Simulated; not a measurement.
# Sc3B2P: one candidate of a structure search, part 2 of 3

Aim: relax a trial structure of Sc3B2P and see where it ends.

DFT PBE, scalar-relativistic, plane waves, PAW. Earlier steps stand in the parts before.

### Step 5. Spin check on a coarse mesh

input.yaml reads:

```yaml
crystal:
  lattice:
    - [6.4328761072, 0.0, 0.0]
    - [-3.2164380536, 5.5710341283, 0.0]
    - [0.0, 0.0, 2.9783008549]
  atoms:
    - { symbol: Sc, position: [0.5, 0.0, 0.5], spin: 1.0 }
    - { symbol: Sc, position: [0.5, 0.5, 0.5], spin: 1.0 }
    - { symbol: Sc, position: [0.0, 0.5, 0.5], spin: 1.0 }
    - { symbol: B, position: [0.6666666667, 0.3333333333, 0.0] }
    - { symbol: B, position: [0.3333333333, 0.6666666667, 0.0] }
    - { symbol: P, position: [0.0, 0.0, 0.0] }
basis:
  ecutwfc: 420
kpoints:
  mp_grid: { grid: [3, 3, 6] }
hamiltonian:
  xc: pbe
scf:
  occupations: { method: gaussian, width: 0.1 }
  lower_state_search: "off"
output:
  forces: true
  stress: true
  eigenvalues: true
  populations: true
magnetization:
  spin_polarized: true
```

Run with:

```
$ dft run input.yaml --threads 1 --pin off --max-ram 2560MiB --backend cpu --events-out ev --progress --plain --runs-dir out
```

The program printed (excerpt; [...] marks lines left out):

```text
[...]
SCF converged after 18 iterations
Magnetization: 0.2089 μB (22.1045 up, 21.8955 down)
Absolute magnetization: 0.2098 μB (∫|ρ↑−ρ↓|, with the PAW one-centre terms)
Spin contamination: 0.0009 ħ² per cell (⟨S²⟩ above its minimum at these occupations)
[...]
        0.000000       0.036492       0.000000
        0.000000       0.000000       0.020122
  P = ⅓ Tr σ = 0.0310 GPa (0.310 kbar)
--- Band table (eV; the first three rows and the last of 24) ---
[...]
--- Löwdin populations: 6 sites ---
  site symbol       q [e]    m [muB]
     0     Sc     10.2209     0.0316
     1     Sc     10.2209     0.0316
     2     Sc     10.2209     0.0316
     3      B      3.9254     0.0492
     4      B      3.9254     0.0492
     5      P      5.3386     0.0133
  spilling = 0.003360 (of n_electrons = 44.000000)
```

Run time: 24 s. Hardware: 1 thread of Intel Xeon at 2.50GHz (Skylake/Cascade Lake), shared host; peak memory 0.43 GiB.

Site by site:

```tsv
atom	moment in the atom's sphere (μB)	Löwdin electrons
Sc1	0.02	10.22
Sc2	0.02	10.22
Sc3	0.02	10.22
B4	0.03	3.93
B5	0.03	3.93
P6	0.01	5.34
```

The same cell is solved with trial moments on Sc. The largest site moment that stays is 0.03 μB and the cell's total 0.21 μB. The workflow keeps spin only above 0.25 μB on a site, so the next run goes without spin.

### Step 6. Relaxation on the finer mesh

The end of the coarse run is made exact in the group found at a tolerance of 0.06 Å and reduced to its primitive cell.

input.yaml reads:

```yaml
crystal:
  lattice:
    - [6.4328761072, 0.0, 0.0]
    - [-3.2164380536, 5.5710341283, 0.0]
    - [0.0, 0.0, 2.9783008549]
  atoms:
    - { symbol: Sc, position: [0.5, 0.0, 0.5] }
    - { symbol: Sc, position: [0.5, 0.5, 0.5] }
    - { symbol: Sc, position: [0.0, 0.5, 0.5] }
    - { symbol: B, position: [0.6666666667, 0.3333333333, 0.0] }
    - { symbol: B, position: [0.3333333333, 0.6666666667, 0.0] }
    - { symbol: P, position: [0.0, 0.0, 0.0] }
basis:
  ecutwfc: 420
kpoints:
  mp_grid: { grid: [6, 6, 12] }
hamiltonian:
  xc: pbe
scf:
  occupations: { method: gaussian, width: 0.1 }
output:
  forces: true
  stress: true
  eigenvalues: true
  write_density: true
  write_potential: true
  elf: true
  volumetric_format: npy
relax:
  adjacent_minimum: "off"
  f_tol: 0.01
  max_steps: 80
  cell: { stress_tol: 0.05 }
```

Run with:

```
$ dft run input.yaml --threads 1 --pin off --max-ram 2560MiB --backend cpu --events-out ev --progress --plain --runs-dir out
```

The program printed:

```text
Warning: RAYON_NUM_THREADS=1 ignored (pool sized by the plan → 1); use --threads N
[... 10 set-up lines as earlier in the session ...]
Crystal: 6 atoms, lattice volume = 106.736 Å³
Basis set: ecut = 420 eV, 2037 PW (Γ), exchange–correlation on 90×90×40 points (8 copies of the dense FFT grid, shifted against one another)
Bands: 28, of which v1, the nominal top of the filled ones, is band 22 counted from 1 (21 counted from 0)
[... 1 set-up line as earlier in the session ...]
Space group: P6/mmm (ITA 191), of the structure as read, at distance tolerance 4.7e-5 Å
k-points: 49 of 432
[... 10 set-up lines as earlier in the session ...]
SCF iter   1: F=—  HF=-7474.200774 eV  |F-HF|=—  |Δ(HF+E_count)|=         —  Δρ=7.13e-3  dr2=1.19e-1  ethr=1.77e-3  ⟨swp⟩=5.5  Hψ=5962  notcnv=0
preconditioner: auto → Kerker (q_TF=auto, 2.354 Å⁻¹)  [metal: Δε(μ)=0.045 eV  Ē_g=4.710 eV  σ=0.100 eV  W_gap=0.25  n_scr=20 (ndim 8)  ℏωp=16.1 eV  f_vac=0.000  D(μ)=4.51/eV (n_scr^D=32)]
SCF iter   2: F=—  HF=-7474.182863 eV  |F-HF|=—  |Δ(HF+E_count)|=   1.79e-2  Δρ=2.98e-3  dr2=1.37e-2  ethr=2.69e-4  ⟨swp⟩=1.8  Hψ=1840  notcnv=0  defer=28
SCF iter   3: F=—  HF=-7474.180962 eV  |F-HF|=—  |Δ(HF+E_count)|=   1.90e-3  Δρ=9.97e-4  dr2=1.15e-3  ethr=3.11e-5  ⟨swp⟩=1.8  Hψ=1546  notcnv=0  defer=28
SCF iter   4: F=—  HF=-7474.180874 eV  |F-HF|=—  |Δ(HF+E_count)|=   8.85e-5  Δρ=2.77e-4  dr2=9.58e-5  ethr=2.62e-6  ⟨swp⟩=2.0  Hψ=1816  notcnv=0  defer=28
SCF iter   5: F=—  HF=-7474.180903 eV  |F-HF|=—  |Δ(HF+E_count)|=   2.86e-5  Δρ=8.68e-5  dr2=7.88e-6  ethr=2.18e-7  ⟨swp⟩=2.1  Hψ=1749  notcnv=0  defer=28
SCF iter   6: F=—  HF=-7474.180905 eV  |F-HF|=—  |Δ(HF+E_count)|=   2.52e-6  Δρ=1.91e-5  dr2=7.46e-7  ethr=1.79e-8  ⟨swp⟩=2.0  Hψ=1807  notcnv=0  defer=29
SCF iter   7: F=-7474.180905 eV  HF=-7474.180905 eV  |F-HF|=1.55e-8  |Δ(HF+E_count)|=   6.25e-8  Δρ=4.53e-6  dr2=3.85e-8  ethr=2.27e-10  ⟨swp⟩=12.8  Hψ=9025  notcnv=0
SCF 1 converged in 7 iterations: F = -7474.180905 eV  dr2 = 3.85e-8
relax step   1: F+E_penalty+E_count = -7474.18090501 eV  Δ(F+E_penalty+E_count) = +0.000e0 eV  max|allowed force component| = 3.527e-17 eV/Å  Δτ_max = 0.0000 Å  P = +0.455 GPa  Ω = 106.736 Å³  (7 SCF iters, dr2 threshold 1.00e-7 eV, accepted)
Crystal: 6 atoms, lattice volume = 106.867 Å³
Basis set: ecut = 420 eV, 2075 PW (Γ), exchange–correlation on 90×90×40 points (8 copies of the dense FFT grid, shifted against one another)
[... 2 set-up lines as earlier in the session ...]
iter 1 solved again at ethr=6.88e-5 eV; its pass at ethr=3.10e-3 eV (dr2=3.03e-2 eV) is discarded
SCF iter   1: F=—  HF=-7474.201646 eV  |F-HF|=—  |Δ(HF+E_count)|=         —  Δρ=3.54e-3  dr2=3.03e-2  ethr=6.88e-5  ⟨swp⟩=1.3  Hψ=8368  notcnv=0
preconditioner: auto → Kerker (q_TF=auto, 2.353 Å⁻¹)  [metal: Δε(μ)=0.025 eV  Ē_g=4.715 eV  σ=0.100 eV  W_gap=0.14  n_scr=20 (ndim 8)  ℏωp=16.1 eV  f_vac=0.000  D(μ)=4.46/eV (n_scr^D=32)]
SCF iter   2: F=—  HF=-7474.197087 eV  |F-HF|=—  |Δ(HF+E_count)|=   4.56e-3  Δρ=1.79e-3  dr2=6.07e-3  ethr=6.88e-5  ⟨swp⟩=1.3  Hψ=1400  notcnv=0
SCF iter   3: F=—  HF=-7474.195620 eV  |F-HF|=—  |Δ(HF+E_count)|=   1.47e-3  Δρ=4.48e-4  dr2=4.50e-4  ethr=1.38e-5  ⟨swp⟩=2.1  Hψ=1568  notcnv=0
SCF iter   4: F=—  HF=-7474.195655 eV  |F-HF|=—  |Δ(HF+E_count)|=   3.55e-5  Δρ=1.30e-4  dr2=2.52e-5  ethr=1.02e-6  ⟨swp⟩=2.0  Hψ=1813  notcnv=0
SCF iter   5: F=—  HF=-7474.195653 eV  |F-HF|=—  |Δ(HF+E_count)|=   2.50e-6  Δρ=5.55e-5  dr2=4.19e-6  ethr=5.73e-8  ⟨swp⟩=2.4  Hψ=1975  notcnv=0
SCF iter   6: F=-7474.195653 eV  HF=-7474.195653 eV  |F-HF|=1.19e-7  |Δ(HF+E_count)|=   1.52e-7  Δρ=9.19e-6  dr2=2.24e-7  ethr=1.36e-9  ⟨swp⟩=9.8  Hψ=9912  notcnv=0
SCF 2 converged in 6 iterations: F = -7474.195653 eV  dr2 = 2.24e-7
relax step   2: F+E_penalty+E_count = -7474.19565252 eV  Δ(F+E_penalty+E_count) = -1.475e-2 eV  max|allowed force component| = 5.628e-17 eV/Å  Δτ_max = 0.0000 Å  P = -0.052 GPa  Ω = 106.867 Å³  energy of the carried Pulay correction = -2.264e-5 eV  (6 SCF iters, dr2 threshold 6.00e-7 eV, accepted)
Crystal: 6 atoms, lattice volume = 106.875 Å³
iter 1 solved again at ethr=1.51e-6 eV; its pass at ethr=3.10e-3 eV (dr2=6.63e-4 eV) is discarded
SCF iter   1: F=—  HF=-7474.196168 eV  |F-HF|=—  |Δ(HF+E_count)|=         —  Δρ=5.28e-4  dr2=6.64e-4  ethr=1.51e-6  ⟨swp⟩=2.1  Hψ=7271  notcnv=0
preconditioner: auto → Kerker (q_TF=auto, 2.353 Å⁻¹)  [metal: Δε(μ)=0.006 eV  Ē_g=4.727 eV  σ=0.100 eV  W_gap=0.03  n_scr=20 (ndim 8)  ℏωp=16.1 eV  f_vac=0.000  D(μ)=4.62/eV (n_scr^D=32)]
SCF iter   2: F=—  HF=-7474.196070 eV  |F-HF|=—  |Δ(HF+E_count)|=   9.84e-5  Δρ=2.61e-4  dr2=1.22e-4  ethr=1.51e-6  ⟨swp⟩=1.4  Hψ=1407  notcnv=0
SCF iter   3: F=—  HF=-7474.196176 eV  |F-HF|=—  |Δ(HF+E_count)|=   1.06e-4  Δρ=7.18e-5  dr2=1.21e-5  ethr=2.76e-7  ⟨swp⟩=1.6  Hψ=1476  notcnv=0
SCF iter   4: F=—  HF=-7474.196173 eV  |F-HF|=—  |Δ(HF+E_count)|=   3.27e-6  Δρ=2.28e-5  dr2=7.36e-7  ethr=2.76e-8  ⟨swp⟩=2.0  Hψ=1787  notcnv=0
SCF iter   5: F=-7474.196173 eV  HF=-7474.196173 eV  |F-HF|=1.62e-8  |Δ(HF+E_count)|=   1.28e-7  Δρ=9.73e-6  dr2=1.06e-7  ethr=5.89e-10  ⟨swp⟩=11.1  Hψ=9423  notcnv=0
SCF 3 converged in 5 iterations: F = -7474.196173 eV  dr2 = 1.06e-7
relax step   3: F+E_penalty+E_count = -7474.19617269 eV  Δ(F+E_penalty+E_count) = -5.202e-4 eV  max|allowed force component| = 4.819e-17 eV/Å  Δτ_max = 0.0000 Å  P = -0.002 GPa  Ω = 106.875 Å³  energy of the carried Pulay correction = -2.893e-5 eV  (5 SCF iters, dr2 threshold 2.59e-7 eV, accepted)
Crystal: 6 atoms, lattice volume = 106.921 Å³
iter 1 solved again at ethr=8.78e-7 eV; its pass at ethr=3.10e-3 eV (dr2=3.86e-4 eV) is discarded
SCF iter   1: F=—  HF=-7474.196176 eV  |F-HF|=—  |Δ(HF+E_count)|=         —  Δρ=3.47e-4  dr2=3.84e-4  ethr=8.78e-7  ⟨swp⟩=2.0  Hψ=7221  notcnv=0
preconditioner: auto → Kerker (q_TF=auto, 2.353 Å⁻¹)  [metal: Δε(μ)=0.020 eV  Ē_g=4.728 eV  σ=0.100 eV  W_gap=0.11  n_scr=20 (ndim 8)  ℏωp=16.1 eV  f_vac=0.000  D(μ)=4.63/eV (n_scr^D=32)]
SCF iter   2: F=—  HF=-7474.196123 eV  |F-HF|=—  |Δ(HF+E_count)|=   5.32e-5  Δρ=1.62e-4  dr2=6.45e-5  ethr=8.73e-7  ⟨swp⟩=1.4  Hψ=1411  notcnv=0
SCF iter   3: F=—  HF=-7474.196231 eV  |F-HF|=—  |Δ(HF+E_count)|=   1.08e-4  Δρ=4.91e-5  dr2=6.97e-6  ethr=1.46e-7  ⟨swp⟩=1.3  Hψ=1401  notcnv=0
SCF iter   4: F=—  HF=-7474.196228 eV  |F-HF|=—  |Δ(HF+E_count)|=   3.25e-6  Δρ=1.68e-5  dr2=3.77e-7  ethr=1.59e-8  ⟨swp⟩=2.0  Hψ=1702  notcnv=0
SCF iter   5: F=—  HF=-7474.196228 eV  |F-HF|=—  |Δ(HF+E_count)|=   4.91e-8  Δρ=7.24e-6  dr2=7.12e-8  ethr=8.56e-10  ⟨swp⟩=2.1  Hψ=1938  notcnv=0
SCF iter   6: F=-7474.196228 eV  HF=-7474.196228 eV  |F-HF|=3.92e-9  |Δ(HF+E_count)|=   9.40e-9  Δρ=1.54e-6  dr2=5.65e-9  ethr=5.77e-11  ⟨swp⟩=9.7  Hψ=8327  notcnv=0
SCF 4 converged in 6 iterations: F = -7474.196228 eV  dr2 = 5.65e-9
relax step   4: F+E_penalty+E_count = -7474.19622781 eV  Δ(F+E_penalty+E_count) = -5.511e-5 eV  max|allowed force component| = 5.474e-17 eV/Å  Δτ_max = 0.0000 Å  P = -0.005 GPa  Ω = 106.921 Å³  energy of the carried Pulay correction = -4.801e-5 eV  (6 SCF iters, dr2 threshold 2.54e-8 eV, accepted)
Basis set: ecut = 420 eV, 2075 PW (Γ), exchange–correlation on 90×90×48 points (8 copies of the dense FFT grid, shifted against one another)
Initial wavefunctions: pseudopotential atomic-orbital guess (no wavefunctions were taken with the density)
iter 1 solved again at ethr=9.77e-8 eV; its pass at ethr=3.10e-3 eV (dr2=4.30e-5 eV) is discarded
SCF iter   1: F=—  HF=-7474.196321 eV  |F-HF|=—  |Δ(HF+E_count)|=         —  Δρ=3.18e-5  dr2=1.18e-7  ethr=9.77e-8  ⟨swp⟩=3.5  Hψ=9440  notcnv=0
preconditioner: auto → Kerker (q_TF=auto, 2.353 Å⁻¹)  [metal: Δε(μ)=0.017 eV  Ē_g=4.727 eV  σ=0.100 eV  W_gap=0.09  n_scr=20 (ndim 8)  ℏωp=16.1 eV  f_vac=0.000  D(μ)=4.61/eV (n_scr^D=32)]
SCF iter   2: F=—  HF=-7474.196329 eV  |F-HF|=—  |Δ(HF+E_count)|=   8.36e-6  Δρ=1.68e-5  dr2=3.28e-8  ethr=2.69e-10  ⟨swp⟩=2.1  Hψ=2160  notcnv=0
SCF iter   3: F=—  HF=-7474.196329 eV  |F-HF|=—  |Δ(HF+E_count)|=   2.66e-7  Δρ=9.69e-7  dr2=5.29e-10  ethr=7.45e-11  ⟨swp⟩=2.6  Hψ=2427  notcnv=0
SCF iter   4: F=—  HF=-7474.196329 eV  |F-HF|=—  |Δ(HF+E_count)|=  3.57e-10  Δρ=2.60e-7  dr2=7.07e-11  ethr=1.00e-12  ⟨swp⟩=8.6  Hψ=6604  notcnv=0
SCF iter   5: F=-7474.196329 eV  HF=-7474.196329 eV  |F-HF|=5.46e-12  |Δ(HF+E_count)|=  1.09e-11  Δρ=8.20e-8  dr2=1.45e-11  ethr=1.00e-12  ⟨swp⟩=5.0  Hψ=5201  notcnv=0
SCF 5 converged in 5 iterations: F = -7474.196329 eV  dr2 = 1.45e-11
relax step   5: F+E_penalty+E_count = -7474.19632947 eV  Δ(F+E_penalty+E_count) = -1.017e-4 eV  max|allowed force component| = 5.551e-17 eV/Å  Δτ_max = 0.0000 Å  P = -0.005 GPa  Ω = 106.921 Å³  stress off target by 1.64e-2 GPa  SCF on the basis re-selected at this cell (its energy is not comparable with the rows above)  (5 SCF iters)
basis re-selected at this cell: Δ(F+E_penalty+E_count) = -1.017e-4 eV, ΔP = -0.001 GPa vs the last step (what re-selecting the basis moved, of the pressure what is left beyond the Pulay correction that the steps carried, after the strain that the cell walked since its last selection, with what the two solves' SCF thresholds leave and, on support functions, any second-order correction that the steps lacked; it is no measure of the basis error at this ecutwfc). The dense FFT grid was sized anew with the basis: this SCF ran on 45×45×24 points, the steps before it on 45×45×20, so part of this shift can come from that change (see relax.cell in the input reference). This SCF's stress stands 1.64e-2 GPa from its target on what of the cell is left free (relax.cell.stress_tol is 5.00e-2 GPa) and its largest allowed force component is 5.55e-17 eV/Å (relax.f_tol is 1.00e-2 eV/Å): within both
SCF converged after 5 iterations
Free energy (F): -7474.196329 eV
Harris-Foulkes:  -7474.196329 eV  (|F-HF|=5.46e-12)
Internal energy: -7474.173268 eV  (E = F + TS)
E sigma→0 (E₀):  -7474.184799 eV
Entropy (-TS):   -0.023062 eV (-3.844 meV/atom)
Fermi energy:    8.577620 eV
--- Per-component energies (eV) ---
  E_band       = -480.708923
  E_kinetic    = 942.245691
  E_local      = -2978.740109  (includes V_loc(G=0)·N_el)
  E_nonlocal   = 306.410719
  E_hartree    = 1065.609177
  E_xc         = -436.356088
  E_vxc        = -521.466517  (∫ρ·V_xc dr)
  E_paw        = -3592.505281  (= ΣΔE_a)
  E_vpaw       = -360.377177  (= ΣTr[D̂ρ^β])
  E_aug_tail   = 0.000030  (compensation charges beyond the density's cutoff)
  E_ewald      = -2780.837407
  E_smearing   = -0.023062  (= −TS)
  E_closure    = 0.000000  (closes the sum)
  Σ components = -7474.196329   (vs F -7474.196329, Δ=0.00e0)
--- Forces (eV/Å), atoms counted from 1 ---
  atom   1  Sc     0.00000000     0.00000000    -0.00000000
  atom   2  Sc     0.00000000    -0.00000000    -0.00000000
  atom   3  Sc     0.00000000     0.00000000     0.00000000
  atom   4  B     -0.00000000     0.00000000    -0.00000000
  atom   5  B     -0.00000000    -0.00000000     0.00000000
  atom   6  P      0.00000000    -0.00000000    -0.00000000
  max |Σ_I F_I| component: 2.78e-17 eV/Å
--- Stress (GPa, compression-positive) ---
       -0.016309      -0.000000       0.000000
        0.000000      -0.016309       0.000000
        0.000000       0.000000       0.016446
  P = ⅓ Tr σ = -0.0054 GPa (-0.054 kbar)
--- Band table (eV; the first three rows and the last of 49) ---
  k-point 0: bands = ["-40.4486", "-40.4057", "-40.4057", "-19.3079", "-19.3079", "-19.2375", "-19.1553", "-18.8496", "-18.8496", "-18.8312", "-18.7876", "-18.7876", "-1.8853", "1.0858", "3.3290", "5.6287", "5.6287", "5.6334", "5.6334", "8.5002", "8.5892", "9.1718", "9.1718", "9.8145", "10.2461", "10.2461", "11.1067", "11.1067"]
  k-point 1: bands = ["-40.4453", "-40.4025", "-40.4025", "-19.3043", "-19.3043", "-19.2321", "-19.1527", "-18.8629", "-18.8460", "-18.8460", "-18.8172", "-18.8172", "-1.7944", "1.1982", "3.2977", "5.6700", "5.6700", "5.7744", "5.7744", "8.4227", "8.5217", "9.2576", "9.2576", "9.6804", "9.9022", "9.9022", "10.9992", "11.1547"]
  k-point 2: bands = ["-40.4361", "-40.3936", "-40.3936", "-19.2945", "-19.2945", "-19.2171", "-19.1454", "-18.9488", "-18.8973", "-18.8973", "-18.8361", "-18.8361", "-1.5281", "1.5268", "3.2099", "5.7780", "5.7780", "6.1796", "6.1796", "8.0532", "8.3495", "8.8952", "9.3468", "9.3468", "9.4914", "9.4914", "10.6253", "11.2889"]
  k-point 48: bands = ["-40.3777", "-40.3777", "-40.3571", "-19.2531", "-19.2531", "-19.2380", "-19.2166", "-19.1857", "-19.1857", "-18.9770", "-18.9770", "-18.8130", "0.1344", "3.2957", "3.2957", "4.8920", "5.9783", "5.9783", "6.8106", "6.8106", "7.6185", "7.7465", "9.5239", "9.5239", "9.7761", "9.7761", "10.0533", "10.6882"]
--- Relaxed structure (4 steps of the walk, 4 accepted, 1 SCFs on fresh bases) ---
  F+E_penalty+E_count = -7474.19632947 eV   max|allowed force component| = 5.551e-17 eV/Å   (the final SCF, on the basis selected at the relaxed cell)
  cell:  # Å, volume = 106.9214 Å³
    - [6.380052097191717, 0.0, 0.0]
    - [-3.1900260485958585, 5.525287193636212, 0.0]
    - [0.0, 0.0, 3.0330909976947873]
  atoms:
    - { symbol: Sc, position: [0.49999999999999994, -1.908575318303827e-35, 0.5] }
    - { symbol: Sc, position: [0.49999999999999994, 0.49999999999999994, 0.5] }
    - { symbol: Sc, position: [0.0, 0.49999999999999994, 0.5] }
    - { symbol: B, position: [0.6666666666666667, 0.3333333333333333, 0.0] }
    - { symbol: B, position: [0.3333333333333333, 0.6666666666666667, 0.0] }
    - { symbol: P, position: [8.980766046237444e-35, -1.3324016373064445e-35, 0.0] }
```

Wall time 2 min (1 thread of Intel Xeon at 2.50GHz (Skylake/Cascade Lake), shared host); peak memory 0.48 GiB.

The steps of the relaxation:

| step | energy from step 1 (eV/cell) | largest force component (eV/Å) | pressure (GPa) | volume (Å³) |
| --- | --- | --- | --- | --- |
| 1 | 0.0000 | 0.0000 | 0.46 | 106.74 |
| 2 | -0.0147 | 0.0000 | -0.05 | 106.87 |
| 3 | -0.0153 | 0.0000 | 0.00 | 106.88 |
| 4 | -0.0153 | 0.0000 | 0.00 | 106.92 |
| 5 | -0.0154 | 0.0000 | -0.01 | 106.92 |

Step 1 is the start. Step 5 repeats the geometry before it on a plane-wave basis chosen anew for that cell, so its energy need not be comparable with the rows above.

|  | before | after | change |
| --- | --- | --- | --- |
| a (Å) | 6.433 | 6.380 | -0.8 % |
| b (Å) | 6.433 | 6.380 | -0.8 % |
| c (Å) | 2.978 | 3.033 | +1.8 % |
| volume (Å³/atom) | 17.79 | 17.82 | +0.2 % |
| shortest distance (Å) | 2.380 | 2.386 | +0.2 % |
| space group (0.01 Å) | P6/mmm | P6/mmm | same |

The run keeps the 24 symmetry operations of the start, so it could not have lowered the symmetry.

Density in a lattice plane of the grid's cell (edges 6.38 and 6.38 Å, at 0.000 of the third edge), which holds B and P.

Ten even steps from ' ' (0.03 e/Å³) to '@' (0.68 e/Å³):
```
--##%%++::..    ......::::....      ..--**@@##--
@@%%++::....  ....::::--::::....  ....--**@@@@%%
**==::........::--======--::..........--++##%%##
::..........::==**####**==--....  ....::--====--
..    ....--++##@@@@@@##++--....    ......::....
    ....--++%%%%**##@@##==::....      ........  
  ....::==##@@##++%%@@**--::..        ......    
....::--++%%@@@@@@@@**==::......................
..::::--++##%%%%##++==::::......::::::::::::....
..::::--====++====--::::..::::--====++====--::::
......::::::::::::......::::==++##%%%%##++--::::
........................::==**@@@@@@@@%%++--::..
      ......        ..::--**@@%%++##@@##==::....
    ........      ....::==##@@##**%%%%++--....  
......::......    ....--++##@@@@@@##++--....    
::--====--::....  ....--==**####**==::..........
**##%%##++--..........::--======--::........::==
@@%%@@@@**--....  ....::::--::::....  ....::++%%
----##@@**--..      ....::::......    ..::++%%##
  ::%%%%==::..    ..............    ..::==%%%%::
```
Columns run along the first of these edges and rows up along the second, over one cell in 24 and 20 even steps from the bottom left corner. Atoms in the plane (fractional): B at (0.67, 0.33), B at (0.33, 0.67), P at (0.00, 1.00).

ELF in the same plane.

Ten even steps from '0' (0.02) to '9' (0.86):
```
059974222233332222589940
899753345666655323689976
997433578888886433689999
753246899889986433578998
322468986468986422356665
223689730048985322233332
124798500169863212333322
125898523788632234565532
125898778985322467888742
125789998752125789998752
124788876422358987789852
123556543223688732589852
122333321236896100589742
223333222358984003798632
356665322468986468986422
789987533468998899864235
999998633468888887533479
867998632355666654335799
004998522223333222247995
005997321111111112379950
```
Columns run along the first of these edges and rows up along the second, over one cell in 24 and 20 even steps from the bottom left corner. Atoms in the plane (fractional): B at (0.67, 0.33), B at (0.33, 0.67), P at (0.00, 1.00).

Both are smooth fields of the valence electrons: close to the nuclei they are not physical.

Maxima of ELF outside the ion cores: 0.86 in the shell around P, 0.8 Å from P; 0.80 beside B, off the lines to its neighbours, 0.9 Å from B.

(Part 2 of 3 ends here.)
